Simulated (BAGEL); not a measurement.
# CH5B2O (SMILES [BH]OBC): ROHF/def2-SVP (density fitting with qzvpp-jkfit)

Aim: the vertical doublet–quartet gap of CH5B2O at ROHF/def2-SVP (density fitting with qzvpp-jkfit), from 2 runs. 

The results are computed with BAGEL 1.2.2.

2 further runs of the same task are left out: 2 set aside as unsound or not needed.

**1. The molecule**

CH5B2O: 9 atoms, total charge 0, spin state doublet. As SMILES, `[BH]OBC`. Geometry: relaxed at GFN2-xTB. This is one conformer, not always the lowest.

Bond lengths: B1–O2 1.258 Å, O2–B3 1.324 Å, B3–C4 1.598 Å, B1–H5 1.166 Å, B3–H6 1.180 Å, C4–H7 1.089 Å, C4–H8 1.088 Å, C4–H9 1.088 Å. Some angles: B1–O2–B3 175.3°, O2–B3–C4 119.8°, O2–B1–H5 130.6°, O2–B3–H6 118.2°, C4–B3–H6 122.0°, B3–C4–H7 111.2°, B3–C4–H8 112.4°, B3–C4–H9 111.4°, H7–C4–H8 107.6°, H7–C4–H9 106.2°.

**2. A single-point energy at ROHF/def2-SVP (density fitting with qzvpp-jkfit)**

The input, input.json:

```json
{ "bagel" : [

{
  "title" : "molecule",
  "basis" : "svp",
  "df_basis" : "qzvpp-jkfit",
  "angstrom" : true,
  "geometry" : [
    { "atom" : "B", "xyz" : [    0.361570,    1.310740,   -1.896460 ] },
    { "atom" : "O", "xyz" : [    0.385700,    0.838350,   -0.730760 ] },
    { "atom" : "B", "xyz" : [    0.471340,    0.259520,    0.457080 ] },
    { "atom" : "C", "xyz" : [   -0.368490,   -1.066960,    0.756510 ] },
    { "atom" : "H", "xyz" : [   -0.322560,    2.128050,   -2.369380 ] },
    { "atom" : "H", "xyz" : [    1.192130,    0.737860,    1.259620 ] },
    { "atom" : "H", "xyz" : [    0.288820,   -1.914520,    0.946810 ] },
    { "atom" : "H", "xyz" : [   -1.022780,   -1.338110,   -0.069440 ] },
    { "atom" : "H", "xyz" : [   -0.985730,   -0.954940,    1.646020 ] }
  ]
},
{
  "title" : "rohf",
  "nopen" : 1
},
{
  "title" : "print",
  "file" : "orbitals.molden",
  "orbitals" : true
}

]}
```

Run with:

```bash
$ BAGEL_NUM_THREADS=1 BAGEL input.json > input.out
```

Log:

```text
* using 1 threads per process

  ===============================================================
  ===============================================================

  *** Geometry ***

  { "atom" : "B", "xyz" : [      0.683268,      2.476940,     -3.583790 ] },
  { "atom" : "O", "xyz" : [      0.728867,      1.584252,     -1.380936 ] },
  { "atom" : "B", "xyz" : [      0.890704,      0.490422,      0.863756 ] },
  { "atom" : "C", "xyz" : [     -0.696345,     -2.016262,      1.429597 ] },
  { "atom" : "H", "xyz" : [     -0.609550,      4.021432,     -4.477479 ] },
  { "atom" : "H", "xyz" : [      2.252799,      1.394353,      2.380337 ] },
  { "atom" : "H", "xyz" : [      0.545791,     -3.617918,      1.789212 ] },
  { "atom" : "H", "xyz" : [     -1.932774,     -2.528661,     -0.131223 ] },
  { "atom" : "H", "xyz" : [     -1.862760,     -1.804575,      3.110527 ] },

  Number of auxiliary basis functions:      392

  Since a DF basis is specified, we compute 2- and 3-index integrals:
    o Being stored without compression. Storage requirement is 0.021 GB

  Number of basis functions:       81
  Number of electrons      :       29

    * METHOD: MOLECULE                             0.13

  *** Open-shell HF ***

  === Nuclear Repulsion ===
    94.5903238622

      * DIIS with orbital gradients will be used.

  === ROHF iteration (svp) ===
      0       -164.68535872          0.04030047           0.06
      1       -164.83854711          0.02578923           0.06
      2       -164.87962629          0.01553855           0.06
      3       -164.90399490          0.00165908           0.06
      4       -164.90475331          0.00071428           0.06
      5       -164.90497572          0.00020276           0.06
      6       -164.90502360          0.00003977           0.05
      7       -164.90504770          0.00001192           0.06
      8       -164.90505194          0.00000460           0.05
      9       -164.90505278          0.00000237           0.06
     10       -164.90505294          0.00000149           0.06
     11       -164.90505305          0.00000093           0.06
     12       -164.90505308          0.00000055           0.06
     13       -164.90505311          0.00000021           0.06
     14       -164.90505310          0.00000008           0.06
     15       -164.90505310          0.00000004           0.06
     16       -164.90505309          0.00000001           0.06
     17       -164.90505309          0.00000001           0.06
    * SCF iteration converged.

    * S^2 (ROHF) is 0.7500

    * Permanent dipole moment:
           (    0.196345,     0.137351,    -0.395063) a.u.

    * METHOD: ROHF                                 1.10

    * METHOD: PRINT                                0.01

  ===============================================================
```

Wall time 1.4 s (1 thread of Arm Neoverse V2, shared host); peak memory 0.093 GiB.

**3. The quartet at the same level**

The input, hf.json:

```json
{ "bagel": [

{
  "title": "molecule",
  "basis": "svp",
  "df_basis": "qzvpp-jkfit",
  "angstrom": true,
  "geometry": [
    { "atom": "B", "xyz": [       0.361570,       1.310740,      -1.896460 ] },
    { "atom": "O", "xyz": [       0.385700,       0.838350,      -0.730760 ] },
    { "atom": "B", "xyz": [       0.471340,       0.259520,       0.457080 ] },
    { "atom": "C", "xyz": [      -0.368490,      -1.066960,       0.756510 ] },
    { "atom": "H", "xyz": [      -0.322560,       2.128050,      -2.369380 ] },
    { "atom": "H", "xyz": [       1.192130,       0.737860,       1.259620 ] },
    { "atom": "H", "xyz": [       0.288820,      -1.914520,       0.946810 ] },
    { "atom": "H", "xyz": [      -1.022780,      -1.338110,      -0.069440 ] },
    { "atom": "H", "xyz": [      -0.985730,      -0.954940,       1.646020 ] }
  ]
},

{
  "title": "rohf",
  "nopen": 3
},

{
  "title": "print",
  "file": "orbitals.molden",
  "orbitals": true
}

]}
```

Run with:

```bash
$ BAGEL_NUM_THREADS=1 BAGEL hf.json > hf.out
```

Log:

```text
* using 1 threads per process

  ===============================================================
  ===============================================================

  *** Geometry ***

  { "atom" : "B", "xyz" : [      0.683268,      2.476940,     -3.583790 ] },
  { "atom" : "O", "xyz" : [      0.728867,      1.584252,     -1.380936 ] },
  { "atom" : "B", "xyz" : [      0.890704,      0.490422,      0.863756 ] },
  { "atom" : "C", "xyz" : [     -0.696345,     -2.016262,      1.429597 ] },
  { "atom" : "H", "xyz" : [     -0.609550,      4.021432,     -4.477479 ] },
  { "atom" : "H", "xyz" : [      2.252799,      1.394353,      2.380337 ] },
  { "atom" : "H", "xyz" : [      0.545791,     -3.617918,      1.789212 ] },
  { "atom" : "H", "xyz" : [     -1.932774,     -2.528661,     -0.131223 ] },
  { "atom" : "H", "xyz" : [     -1.862760,     -1.804575,      3.110527 ] },

  Number of auxiliary basis functions:      392

  Since a DF basis is specified, we compute 2- and 3-index integrals:
    o Being stored without compression. Storage requirement is 0.021 GB

  Number of basis functions:       81
  Number of electrons      :       29

    * METHOD: MOLECULE                             0.12

  *** Open-shell HF ***

  === Nuclear Repulsion ===
    94.5903238622

      * DIIS with orbital gradients will be used.

  === ROHF iteration (svp) ===
      0       -164.45372335          0.03749091           0.05
      1       -164.58585078          0.02596672           0.06
      2       -164.62488264          0.01662270           0.05
      3       -164.65457880          0.00164859           0.05
      4       -164.65529123          0.00085104           0.05
      5       -164.65562567          0.00046499           0.05
      6       -164.65583873          0.00038442           0.05
      7       -164.65601444          0.00034608           0.05
      8       -164.65629634          0.00024032           0.05
      9       -164.65645611          0.00012653           0.05
     10       -164.65659571          0.00007745           0.05
     11       -164.65659525          0.00004535           0.05
     12       -164.65660043          0.00001617           0.05
     13       -164.65662452          0.00000789           0.05
     14       -164.65661873          0.00000283           0.06
     15       -164.65662125          0.00000135           0.05
     16       -164.65662161          0.00000070           0.05
     17       -164.65662183          0.00000042           0.05
     18       -164.65662179          0.00000027           0.05
     19       -164.65662185          0.00000018           0.06
     20       -164.65662183          0.00000013           0.05
     21       -164.65662181          0.00000008           0.05
     22       -164.65662180          0.00000004           0.05
     23       -164.65662181          0.00000002           0.05
     24       -164.65662182          0.00000001           0.05
     25       -164.65662182          0.00000001           0.05
    * SCF iteration converged.

    * S^2 (ROHF) is 3.7500

    * Permanent dipole moment:
           (    0.618563,     0.934444,    -0.790259) a.u.

    * METHOD: ROHF                                 1.51

    * METHOD: PRINT                                0.01

  ===============================================================
```

Run time: 1.8 s. Hardware: 1 thread of Arm Neoverse V2, shared host; peak memory 0.092 GiB.

**4. Results**

Level: ROHF/def2-SVP (density fitting with qzvpp-jkfit).

| quantity | value |
| --- | --- |
| doublet: total energy | -164.90505 Eh |
| doublet: dipole moment | 1.17 D |
| doublet: ⟨S²⟩ | 0.750 |
| quartet: total energy | -164.65662 Eh |
| quartet: dipole moment | 3.49 D |
| quartet: ⟨S²⟩ | 3.750 |
| vertical energy of the quartet above the doublet | 6.760 eV |

**Reading.** At this shape the quartet lies 6.76 eV (156 kcal/mol) above the doublet.
